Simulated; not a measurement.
# LiOs: from a guess to a relaxed structure, part 2 of 3

Where does this trial cell of LiOs go when cell and atoms are let free?

DFT PBE, scalar-relativistic, plane waves, PAW. Earlier steps stand in the parts before.

### Step 4. Another rough relaxation

The end of the coarse run is made exact in the group found at a tolerance of 0.06 Å and reduced to its primitive cell.

input.yaml

```yaml
crystal:
  lattice:
    - [4.5108557892, 0.0, 0.0]
    - [0.0, 2.5043995978, 0.0]
    - [0.0, 0.0, 5.3363360292]
  atoms:
    - { symbol: Li, position: [0.75, 0.0, 0.392070018] }
    - { symbol: Li, position: [0.25, 0.0, 0.607929982] }
    - { symbol: Os, position: [0.75, 0.0, 0.9012024603] }
    - { symbol: Os, position: [0.25, 0.0, 0.0987975397] }
basis:
  ecutwfc: 420
kpoints:
  mp_grid: { grid: [4, 6, 4] }
hamiltonian:
  xc: pbe
scf:
  occupations: { method: gaussian, width: 0.1 }
  lower_state_search: "off"
output:
  forces: true
  stress: true
  eigenvalues: true
relax:
  adjacent_minimum: "off"
  f_tol: 0.04
  max_steps: 70
  cell: { stress_tol: 0.4 }
```

Launch:

```sh
$ dft run input.yaml --threads 1 --pin off --max-ram 2048MiB --backend cpu --events-out ev --progress --plain --runs-dir out
```

What it wrote, shortened:

```text
[...]
relax step   4: F+E_penalty+E_count = -23176.56377733 eV  Δ(F+E_penalty+E_count) = +1.315e-5 eV  max|allowed force component| = 1.869e-2 eV/Å  Δτ_max = 0.0000 Å  P = +0.081 GPa  Ω = 60.265 Å³  stress off target by 1.61e-1 GPa  SCF on the basis re-selected at this cell (its energy is not [...]
SCF converged after 6 iterations
Free energy (F): -23176.563777 eV
[...]
E sigma→0 (E₀):  -23176.562199 eV
[...]
  cell:  # Å, volume = 60.2655 Å³
    - [4.494461467776643, 0.0, 0.0]
    - [0.0, 2.5087497354913437, 0.0]
    - [0.0, 0.0, 5.344828177987599]
  atoms:
    - { symbol: Li, position: [0.75, 0.0, 0.39176978827487613] }
    - { symbol: Li, position: [0.25, 0.0, 0.6082302117251238] }
    - { symbol: Os, position: [0.75, 0.0, 0.9009478371830945] }
    - { symbol: Os, position: [0.25, 0.0, 0.09905216281690571] }
```

Run time: 11 s. Hardware: 1 thread of Arm Neoverse V1, shared host; peak memory 0.34 GiB.

### Step 5. Spin check on a coarse mesh

input.yaml

```yaml
crystal:
  lattice:
    - [4.4944614678, 0.0, 0.0]
    - [0.0, 2.5087497355, 0.0]
    - [0.0, 0.0, 5.344828178]
  atoms:
    - { symbol: Li, position: [0.75, 0.0, 0.3917697883] }
    - { symbol: Li, position: [0.25, 0.0, 0.6082302117] }
    - { symbol: Os, position: [0.75, 0.0, 0.9009478372], spin: 1.0 }
    - { symbol: Os, position: [0.25, 0.0, 0.0990521628], spin: 1.0 }
basis:
  ecutwfc: 420
kpoints:
  mp_grid: { grid: [4, 6, 4] }
hamiltonian:
  xc: pbe
scf:
  occupations: { method: gaussian, width: 0.1 }
  lower_state_search: "off"
output:
  forces: true
  stress: true
  eigenvalues: true
  populations: true
magnetization:
  spin_polarized: true
```

Launch:

```sh
$ dft run input.yaml --threads 1 --pin off --max-ram 2048MiB --backend cpu --events-out ev --progress --plain --runs-dir out
```

What it wrote, shortened:

```text
[...]
SCF converged after 14 iterations
Magnetization: -0.0000 μB (19.0000 up, 19.0000 down)
Absolute magnetization: 0.0000 μB (∫|ρ↑−ρ↓|, with the PAW one-centre terms)
Spin contamination: 0.0000 ħ² per cell (⟨S²⟩ above its minimum at these occupations)
[...]
        0.000000      -0.005618       0.000000
        0.000000       0.000000       0.089047
  P = ⅓ Tr σ = 0.0814 GPa (0.814 kbar)
--- Band table (eV; the first three rows and the last of 72) ---
[... band rows left out ...]
[...]
--- Löwdin populations: 4 sites ---
  site symbol       q [e]    m [muB]
     0     Li      2.5825     0.0000
     1     Li      2.5825     0.0000
     2     Os     16.1287    -0.0000
     3     Os     16.1287    -0.0000
  spilling = 0.015197 (of n_electrons = 38.000000)
```

It took 9.6 s on 1 thread of Arm Neoverse V1, shared host; peak memory 0.36 GiB.

Per atom:

| atom | Löwdin electrons |
| --- | --- |
| Li1 | 2.58 |
| Li2 | 2.58 |
| Os3 | 16.13 |
| Os4 | 16.13 |

The Löwdin counts miss 0.58 of the 38 electrons, which the atomic orbitals do not span, so they are no charges.

The same cell is solved with trial moments on Os. The largest site moment that stays is 0.00 μB and the cell's total 0.00 μB. The workflow keeps spin only above 0.25 μB on a site, so the next run goes without spin.

### Step 6. Full relaxation

The end of the coarse run is made exact in the group found at a tolerance of 0.06 Å and reduced to its primitive cell.

input.yaml

```yaml
crystal:
  lattice:
    - [4.4944614678, 0.0, 0.0]
    - [0.0, 2.5087497355, 0.0]
    - [0.0, 0.0, 5.344828178]
  atoms:
    - { symbol: Li, position: [0.75, 0.0, 0.3917697883] }
    - { symbol: Li, position: [0.25, 0.0, 0.6082302117] }
    - { symbol: Os, position: [0.75, 0.0, 0.9009478372] }
    - { symbol: Os, position: [0.25, 0.0, 0.0990521628] }
basis:
  ecutwfc: 420
kpoints:
  mp_grid: { grid: [10, 18, 10] }
hamiltonian:
  xc: pbe
scf:
  occupations: { method: gaussian, width: 0.1 }
output:
  forces: true
  stress: true
  eigenvalues: true
  write_density: true
  write_potential: true
  elf: true
  volumetric_format: npy
relax:
  adjacent_minimum: "off"
  f_tol: 0.01
  max_steps: 80
  cell: { stress_tol: 0.05 }
```

Launch:

```sh
$ dft run input.yaml --threads 1 --pin off --max-ram 2048MiB --backend cpu --events-out ev --progress --plain --runs-dir out
```

What it wrote:

```text
Warning: RAYON_NUM_THREADS=1 ignored (pool sized by the plan → 1); use --threads N
[... 9 set-up lines as earlier in the session ...]
Crystal: 4 atoms, lattice volume = 60.265 Å³
Basis set: ecut = 420 eV, 1191 PW (Γ), exchange–correlation on 64×36×72 points (8 copies of the dense FFT grid, shifted against one another)
Bands: 23, of which v1, the nominal top of the filled ones, is band 19 counted from 1 (18 counted from 0)
[... 1 set-up line as earlier in the session ...]
Space group: Pmma (ITA 51), of the structure as read, at distance tolerance 3.9e-5 Å
k-points: 360 of 1800
[... 8 set-up lines as earlier in the session ...]
SCF iter   1: F=—  HF=-23176.649517 eV  |F-HF|=—  |Δ(HF+E_count)|=         —  Δρ=6.17e-3  dr2=3.65e-2  ethr=1.77e-3  ⟨swp⟩=4.6  Hψ=30785  notcnv=0
preconditioner: auto → Kerker (q_TF=auto, 2.526 Å⁻¹)  [metal: Δε(μ)=0.013 eV  Ē_g=4.875 eV  σ=0.100 eV  W_gap=0.07  n_scr=12 (ndim 8)  ℏωp=20.3 eV  f_vac=0.000  D(μ)=1.64/eV (n_scr^D=8)]
SCF iter   2: F=—  HF=-23176.647934 eV  |F-HF|=—  |Δ(HF+E_count)|=   1.58e-3  Δρ=3.35e-3  dr2=1.43e-2  ethr=9.61e-5  ⟨swp⟩=1.0  Hψ=11164  notcnv=0
SCF iter   3: F=—  HF=-23176.646026 eV  |F-HF|=—  |Δ(HF+E_count)|=   1.91e-3  Δρ=5.99e-4  dr2=5.52e-4  ethr=3.75e-5  ⟨swp⟩=2.0  Hψ=9886  notcnv=0
SCF iter   4: F=—  HF=-23176.645956 eV  |F-HF|=—  |Δ(HF+E_count)|=   7.00e-5  Δρ=2.12e-4  dr2=5.07e-5  ethr=1.45e-6  ⟨swp⟩=2.0  Hψ=10746  notcnv=0
SCF iter   5: F=—  HF=-23176.645898 eV  |F-HF|=—  |Δ(HF+E_count)|=   5.75e-5  Δρ=4.87e-5  dr2=1.86e-6  ethr=1.33e-7  ⟨swp⟩=2.3  Hψ=11577  notcnv=0
SCF iter   6: F=—  HF=-23176.645899 eV  |F-HF|=—  |Δ(HF+E_count)|=   3.19e-7  Δρ=1.37e-5  dr2=1.04e-7  ethr=4.88e-9  ⟨swp⟩=2.0  Hψ=10201  notcnv=0
SCF iter   7: F=-23176.645899 eV  HF=-23176.645899 eV  |F-HF|=2.95e-9  |Δ(HF+E_count)|=   8.08e-8  Δρ=2.74e-6  dr2=4.82e-9  ethr=2.63e-10  ⟨swp⟩=7.8  Hψ=43954  notcnv=0
SCF 1 converged in 7 iterations: F = -23176.645899 eV  dr2 = 4.82e-9
relax step   1: F+E_penalty+E_count = -23176.64589864 eV  Δ(F+E_penalty+E_count) = +0.000e0 eV  max|allowed force component| = 1.744e-1 eV/Å  Δτ_max = 0.0000 Å  P = +0.506 GPa  Ω = 60.265 Å³  (7 SCF iters, dr2 threshold 1.00e-7 eV, accepted)
Crystal: 4 atoms, lattice volume = 60.503 Å³
[... 2 set-up lines as earlier in the session ...]
iter 1 solved again at ethr=4.97e-6 eV; its pass at ethr=3.10e-3 eV (dr2=1.89e-3 eV) is discarded
SCF iter   1: F=—  HF=-23176.665582 eV  |F-HF|=—  |Δ(HF+E_count)|=         —  Δρ=2.16e-3  dr2=1.70e-3  ethr=4.97e-6  ⟨swp⟩=2.1  Hψ=44846  notcnv=0
preconditioner: auto → Kerker (q_TF=auto, 2.525 Å⁻¹)  [metal: Δε(μ)=0.007 eV  Ē_g=4.844 eV  σ=0.100 eV  W_gap=0.04  n_scr=10 (ndim 8)  ℏωp=20.3 eV  f_vac=0.000  D(μ)=1.88/eV (n_scr^D=10)]
SCF iter   2: F=—  HF=-23176.665247 eV  |F-HF|=—  |Δ(HF+E_count)|=   3.35e-4  Δρ=1.21e-3  dr2=5.98e-4  ethr=4.48e-6  ⟨swp⟩=1.0  Hψ=8280  notcnv=0
SCF iter   3: F=—  HF=-23176.665072 eV  |F-HF|=—  |Δ(HF+E_count)|=   1.75e-4  Δρ=1.27e-4  dr2=9.21e-6  ethr=1.57e-6  ⟨swp⟩=2.1  Hψ=11454  notcnv=0
SCF iter   4: F=—  HF=-23176.665013 eV  |F-HF|=—  |Δ(HF+E_count)|=   5.81e-5  Δρ=3.01e-5  dr2=8.47e-7  ethr=2.42e-8  ⟨swp⟩=2.6  Hψ=13682  notcnv=0
iter 5 did not close the SCF: its close was put off for the readings that it lacked (scf_convergence_deferred on its scf_iter line)
SCF iter   5: F=-23176.665013 eV  HF=-23176.665013 eV  |F-HF|=4.19e-9  |Δ(HF+E_count)|=   2.69e-8  Δρ=8.26e-6  dr2=5.89e-8  ethr=2.23e-9  ⟨swp⟩=2.3  Hψ=11111  notcnv=0
SCF iter   6: F=-23176.665013 eV  HF=-23176.665013 eV  |F-HF|=7.09e-10  |Δ(HF+E_count)|=   8.36e-9  Δρ=2.07e-6  dr2=2.42e-9  ethr=1.55e-10  ⟨swp⟩=5.0  Hψ=42965  notcnv=0
SCF 2 converged in 6 iterations: F = -23176.665013 eV  dr2 = 2.42e-9
relax step   2: F+E_penalty+E_count = -23176.66501336 eV  Δ(F+E_penalty+E_count) = -1.911e-2 eV  max|allowed force component| = 6.114e-2 eV/Å  Δτ_max = 0.0064 Å  P = -0.422 GPa  Ω = 60.503 Å³  energy of the carried Pulay correction = -5.629e-5 eV  (6 SCF iters, dr2 threshold 4.00e-7 eV, accepted)
Crystal: 4 atoms, lattice volume = 59.842 Å³
Basis set: ecut = 420 eV, 1151 PW (Γ), exchange–correlation on 64×36×72 points (8 copies of the dense FFT grid, shifted against one another)
iter 1 solved again at ethr=8.40e-6 eV; its pass at ethr=3.10e-3 eV (dr2=3.19e-3 eV) is discarded
SCF iter   1: F=—  HF=-23176.669927 eV  |F-HF|=—  |Δ(HF+E_count)|=         —  Δρ=1.85e-3  dr2=2.75e-3  ethr=8.40e-6  ⟨swp⟩=1.9  Hψ=40668  notcnv=0
preconditioner: auto → Kerker (q_TF=auto, 2.529 Å⁻¹)  [metal: Δε(μ)=0.010 eV  Ē_g=4.906 eV  σ=0.100 eV  W_gap=0.05  n_scr=10 (ndim 8)  ℏωp=20.4 eV  f_vac=0.000  D(μ)=1.72/eV (n_scr^D=8)]
SCF iter   2: F=—  HF=-23176.669567 eV  |F-HF|=—  |Δ(HF+E_count)|=   3.60e-4  Δρ=1.02e-3  dr2=1.00e-3  ethr=7.25e-6  ⟨swp⟩=1.0  Hψ=8285  notcnv=0
SCF iter   3: F=—  HF=-23176.669354 eV  |F-HF|=—  |Δ(HF+E_count)|=   2.13e-4  Δρ=1.50e-4  dr2=4.21e-5  ethr=2.64e-6  ⟨swp⟩=2.1  Hψ=9953  notcnv=0
SCF iter   4: F=—  HF=-23176.669286 eV  |F-HF|=—  |Δ(HF+E_count)|=   6.73e-5  Δρ=5.73e-5  dr2=3.06e-6  ethr=1.11e-7  ⟨swp⟩=2.0  Hψ=10379  notcnv=0
iter 5 did not close the SCF: its close was put off for the readings that it lacked (scf_convergence_deferred on its scf_iter line)
SCF iter   5: F=-23176.669286 eV  HF=-23176.669286 eV  |F-HF|=5.06e-8  |Δ(HF+E_count)|=   6.06e-7  Δρ=1.47e-5  dr2=2.02e-7  ethr=8.06e-9  ⟨swp⟩=2.6  Hψ=11774  notcnv=0
SCF iter   6: F=-23176.669286 eV  HF=-23176.669286 eV  |F-HF|=3.59e-9  |Δ(HF+E_count)|=  8.84e-10  Δρ=4.01e-6  dr2=9.05e-9  ethr=5.30e-10  ⟨swp⟩=5.8  Hψ=47972  notcnv=0
the search or the solves at the SCF's close seem to have found levels that the self-consistency loop had missed (the run counts 2). By its estimate they hold under 1e-12 electrons; where the run keeps them, the occupations were computed again with them
SCF 3 converged in 6 iterations: F = -23176.669286 eV  dr2 = 9.05e-9
relax step   3: F+E_penalty+E_count = -23176.66928579 eV  Δ(F+E_penalty+E_count) = -4.272e-3 eV  max|allowed force component| = 7.595e-2 eV/Å  Δτ_max = 0.0088 Å  P = +0.929 GPa  Ω = 59.842 Å³  energy of the carried Pulay correction = +1.010e-4 eV  (6 SCF iters, dr2 threshold 4.00e-7 eV, accepted)
[... 13 lines left out ...]
relax step   4: F+E_penalty+E_count = -23176.66995634 eV  Δ(F+E_penalty+E_count) = -6.705e-4 eV  max|allowed force component| = 8.369e-2 eV/Å  Δτ_max = 0.0062 Å  P = -0.191 GPa  Ω = 60.126 Å³  energy of the carried Pulay correction = +3.324e-5 eV  (6 SCF iters, dr2 threshold 4.00e-7 eV, accepted)
[... 12 lines left out ...]
relax step   5: F+E_penalty+E_count = -23176.67032050 eV  Δ(F+E_penalty+E_count) = -3.642e-4 eV  max|allowed force component| = 1.326e-2 eV/Å  Δτ_max = 0.0064 Å  P = -0.084 GPa  Ω = 60.219 Å³  energy of the carried Pulay correction = +1.105e-5 eV  (6 SCF iters, dr2 threshold 4.00e-7 eV, accepted)
[... 12 lines left out ...]
relax step   6: F+E_penalty+E_count = -23176.67037678 eV  Δ(F+E_penalty+E_count) = -5.628e-5 eV  max|allowed force component| = 1.431e-3 eV/Å  Δτ_max = 0.0013 Å  P = +0.027 GPa  Ω = 60.155 Å³  energy of the carried Pulay correction = +2.620e-5 eV  (6 SCF iters, dr2 threshold 1.07e-7 eV, accepted)
[... 13 lines left out ...]
relax step   7: F+E_penalty+E_count = -23176.67038367 eV  Δ(F+E_penalty+E_count) = -6.892e-6 eV  max|allowed force component| = 9.696e-4 eV/Å  Δτ_max = 0.0001 Å  P = +0.000 GPa  Ω = 60.160 Å³  energy of the carried Pulay correction = +2.510e-5 eV  (6 SCF iters, accepted)
[... 1 set-up line as earlier in the session ...]
iter 1 solved again at ethr=2.76e-7 eV; its pass at ethr=3.10e-3 eV (dr2=1.05e-4 eV) is discarded
SCF iter   1: F=—  HF=-23176.670180 eV  |F-HF|=—  |Δ(HF+E_count)|=         —  Δρ=2.04e-4  dr2=8.17e-7  ethr=2.76e-7  ⟨swp⟩=3.0  Hψ=51990  notcnv=0
SCF iter   2: F=—  HF=-23176.670230 eV  |F-HF|=—  |Δ(HF+E_count)|=   5.06e-5  Δρ=1.04e-4  dr2=2.03e-7  ethr=2.15e-9  ⟨swp⟩=2.0  Hψ=14097  notcnv=0
SCF iter   3: F=—  HF=-23176.670266 eV  |F-HF|=—  |Δ(HF+E_count)|=   3.60e-5  Δρ=2.91e-6  dr2=8.19e-10  ethr=5.35e-10  ⟨swp⟩=2.2  Hψ=14242  notcnv=0
SCF iter   4: F=—  HF=-23176.670266 eV  |F-HF|=—  |Δ(HF+E_count)|=   1.64e-8  Δρ=5.40e-7  dr2=7.41e-11  ethr=2.16e-12  ⟨swp⟩=2.0  Hψ=13899  notcnv=0
iter 5 did not close the SCF: its close was put off for the readings that it lacked (scf_convergence_deferred on its scf_iter line)
SCF iter   5: F=-23176.670266 eV  HF=-23176.670266 eV  |F-HF|=1.82e-11  |Δ(HF+E_count)|=  7.28e-11  Δρ=6.76e-8  dr2=2.35e-12  ethr=1.00e-12  ⟨swp⟩=1.0  Hψ=8280  notcnv=0
SCF iter   6: F=-23176.670266 eV  HF=-23176.670266 eV  |F-HF|=7.28e-12  |Δ(HF+E_count)|=  7.28e-12  Δρ=1.98e-8  dr2=2.54e-13  ethr=1.00e-12  ⟨swp⟩=3.0  Hψ=30834  notcnv=0
SCF 8 converged in 6 iterations: F = -23176.670266 eV  dr2 = 2.54e-13
relax step   8: F+E_penalty+E_count = -23176.67026635 eV  Δ(F+E_penalty+E_count) = +1.173e-4 eV  max|allowed force component| = 1.067e-3 eV/Å  Δτ_max = 0.0000 Å  P = +0.000 GPa  Ω = 60.160 Å³  stress off target by 2.69e-3 GPa  SCF on the basis re-selected at this cell (its energy is not comparable with the rows above)  (6 SCF iters)
basis re-selected at this cell: Δ(F+E_penalty+E_count) = +1.173e-4 eV, ΔP = +0.000 GPa vs the last step (what re-selecting the basis moved, of the pressure what is left beyond the Pulay correction that the steps carried, after the strain that the cell walked since its last selection, with what the two solves' SCF thresholds leave and, on support functions, any second-order correction that the steps lacked; it is no measure of the basis error at this ecutwfc). This SCF's stress stands 2.69e-3 GPa from its target on what of the cell is left free (relax.cell.stress_tol is 5.00e-2 GPa) and its largest allowed force component is 1.07e-3 eV/Å (relax.f_tol is 1.00e-2 eV/Å): within both
SCF converged after 6 iterations
Free energy (F): -23176.670266 eV
Harris-Foulkes:  -23176.670266 eV  (|F-HF|=7.28e-12)
Internal energy: -23176.661665 eV  (E = F + TS)
E sigma→0 (E₀):  -23176.665966 eV
Entropy (-TS):   -0.008601 eV (-2.150 meV/atom)
Fermi energy:    12.776369 eV
--- Per-component energies (eV) ---
  E_band       = -647.822656
  E_kinetic    = 1166.784460
  E_local      = -3819.272926  (includes V_loc(G=0)·N_el)
  E_nonlocal   = -67.931043
  E_hartree    = 1555.022023
  E_xc         = -552.627488
  E_vxc        = -592.655169  (∫ρ·V_xc dr)
  E_paw        = -18065.981927  (= ΣΔE_a)
  E_vpaw       = -444.791891  (= ΣTr[D̂ρ^β])
  E_aug_tail   = -0.000125  (compensation charges beyond the density's cutoff)
  E_ewald      = -3392.654640
  E_smearing   = -0.008601  (= −TS)
  E_closure    = 0.000000  (closes the sum)
  Σ components = -23176.670266   (vs F -23176.670266, Δ=0.00e0)
--- Forces (eV/Å), atoms counted from 1 ---
  atom   1  Li     0.00000000     0.00000000     0.00009290
  atom   2  Li     0.00000000     0.00000000    -0.00009290
  atom   3  Os     0.00000000     0.00000000     0.00106705
  atom   4  Os     0.00000000     0.00000000    -0.00106705
  max |Σ_I F_I| component: 2.17e-19 eV/Å
--- Stress (GPa, compression-positive) ---
       -0.000081       0.000000       0.000000
        0.000000       0.002687       0.000000
        0.000000       0.000000      -0.001826
  P = ⅓ Tr σ = 0.0003 GPa (0.003 kbar)
--- Band table (eV; the first three rows and the last of 360) ---
  k-point 0: bands = ["-73.4244", "-73.3483", "-33.3123", "-33.3113", "-33.2731", "-32.7210", "-32.6189", "-32.4797", "-32.3017", "-32.2136", "4.7305", "7.2096", "7.2185", "8.9260", "9.7565", "9.8093", "10.3840", "11.9448", "12.4875", "12.9015", "14.1673", "14.3320", "14.6924"]
  k-point 1: bands = ["-73.4244", "-73.3483", "-33.3127", "-33.3123", "-33.2731", "-32.7207", "-32.6177", "-32.4798", "-32.3017", "-32.2136", "4.7444", "7.1929", "7.2325", "8.9214", "9.7521", "9.7795", "10.3130", "11.7652", "12.6496", "12.9017", "14.1677", "14.3296", "15.0081"]
  k-point 2: bands = ["-73.4244", "-73.3483", "-33.3160", "-33.3123", "-33.2732", "-32.7199", "-32.6147", "-32.4798", "-32.3017", "-32.2135", "4.7819", "7.1715", "7.2463", "8.9093", "9.6919", "9.7369", "10.1623", "11.4215", "12.9022", "13.0690", "14.1689", "14.3231", "15.3164"]
  k-point 359: bands = ["-73.2744", "-73.2744", "-33.6223", "-33.6223", "-33.2464", "-33.2464", "-32.8642", "-32.8642", "-32.3853", "-32.3853", "7.2204", "7.2204", "9.2881", "9.2881", "9.8196", "9.8196", "11.4989", "11.4989", "14.5311", "14.5311", "15.9414", "15.9414", "17.5996"]
--- Relaxed structure (7 steps of the walk, 7 accepted, 1 SCFs on fresh bases) ---
  F+E_penalty+E_count = -23176.67026635 eV   max|allowed force component| = 1.067e-3 eV/Å   (the final SCF, on the basis selected at the relaxed cell)
  cell:  # Å, volume = 60.1599 Å³
    - [4.5880665134645415, 0.0, 0.0]
    - [0.0, 2.459834131315299, 0.0]
    - [0.0, 0.0, 5.33054886046467]
  atoms:
    - { symbol: Li, position: [0.7499999999999999, 0.0, 0.3900199809013564] }
    - { symbol: Li, position: [0.25, 0.0, 0.6099800190986437] }
    - { symbol: Os, position: [0.7499999999999999, 0.0, 0.8978806385055496] }
    - { symbol: Os, position: [0.25, 0.0, 0.10211936149445063] }
```

It took 3.4 min on 1 thread of Arm Neoverse V1, shared host; peak memory 0.64 GiB.

Step by step:

```
step  energy from step 1 (eV/cell)  largest force component (eV/Å)  pressure (GPa)  volume (Å³)
   1                        0.0000                          0.1744            0.51        60.27
   2                       -0.0191                          0.0611           -0.42        60.50
   3                       -0.0234                          0.0760            0.93        59.84
   4                       -0.0241                          0.0837           -0.19        60.13
   5                       -0.0244                          0.0133           -0.08        60.22
   6                       -0.0245                          0.0014            0.03        60.16
   7                       -0.0245                          0.0010            0.00        60.16
   8                       -0.0244                          0.0011            0.00        60.16
```

Step 1 is the start. Step 8 repeats the geometry before it on a plane-wave basis chosen anew for that cell, so its energy need not be comparable with the rows above.

|  | before | after | change |
| --- | --- | --- | --- |
| a (Å) | 4.494 | 4.588 | +2.1 % |
| b (Å) | 2.509 | 2.460 | -1.9 % |
| c (Å) | 5.345 | 5.331 | -0.3 % |
| volume (Å³/atom) | 15.07 | 15.04 | -0.2 % |
| shortest distance (Å) | 2.484 | 2.460 | -1.0 % |
| space group (0.01 Å) | Pmma | Pmma | same |

Forces and stress were held to the start's 8 operations: a distortion of lower symmetry was not tested.

Density in a lattice plane of the grid's cell (edges 4.59 and 5.33 Å, at 0.000 of the third edge), which holds Li and Os.

Ten even steps from ' ' (0.07 e/Å³) to '@' (8.35 e/Å³):
```
      ..::::::..      ..--**%%@@%%**--..
                      ..--##@@@@@@##--..
                      ..--**%%@@%%**--..
                        ..--++**++--..  
                          ..::::::..    
          ..                            
      ..==##==..                        
      ::**@@**..                        
        --==--                          
                                        
                            --==--      
                          ..**@@**::    
                          ..==##==..    
                              ..        
      ..::::::..                        
    ..--++**++--..                      
  ..--**%%@@%%**--..                    
  ..--##@@@@@@##--..                    
  ..--**%%@@%%**--..      ..::::::..    
    ..--++**++--..      ..--++**++--..  
```
Columns run along the first of these edges and rows up along the second, over one cell in 20 and 20 even steps from the bottom left corner. Atoms in the plane (fractional): Li at (0.75, 0.39), Li at (0.25, 0.61), Os at (0.75, 0.90), Os at (0.25, 0.10).

ELF in the same plane.

Ten even steps from ' ' (0.03) to '@' (0.99):
```
--==--==++++++==--==----++****++****++--
--====----------====----****==::==**++--
::--==============--::--++##**++****++--
::------::::::------::::==**********==::
::::..          ..::::::--==++++++==--::
--..    ::==::    ..--------======------
--    --%%@@@@--    ::==================
::    ++@@@@@@**    ::==================
::    --##%%%%::    ..::::....  ....::::
....    ..::..    ......    ..::..    ..
::::::....  ....::::..    ::%%%%##--    
::==================::    **@@@@@@++    
--==================::    --@@@@%%--    
--------======--------..    ::==::    ..
::::--==++++++==--::::::..          ..::
::::==**********==::::------::::::------
::--++****++**##++--::--==============--
----++**==::==****----====----------====
----++****++****++----==--==++++++==--==
==--==****##****==--==--==****##****==--
```
Columns run along the first of these edges and rows up along the second, over one cell in 20 and 20 even steps from the bottom left corner. Atoms in the plane (fractional): Li at (0.75, 0.39), Li at (0.25, 0.61), Os at (0.75, 0.90), Os at (0.25, 0.10).

Both are smooth fields of the valence electrons: close to the nuclei they are not physical.

The highest ELF values outside the cores: 0.55 on the Li–Os line, 1.3 Å from Li; 0.52 between the atoms, 1.4 Å from Li; 0.46 on the Os–Os line, 1.3 Å from Os.

[end of part 2 of 3]
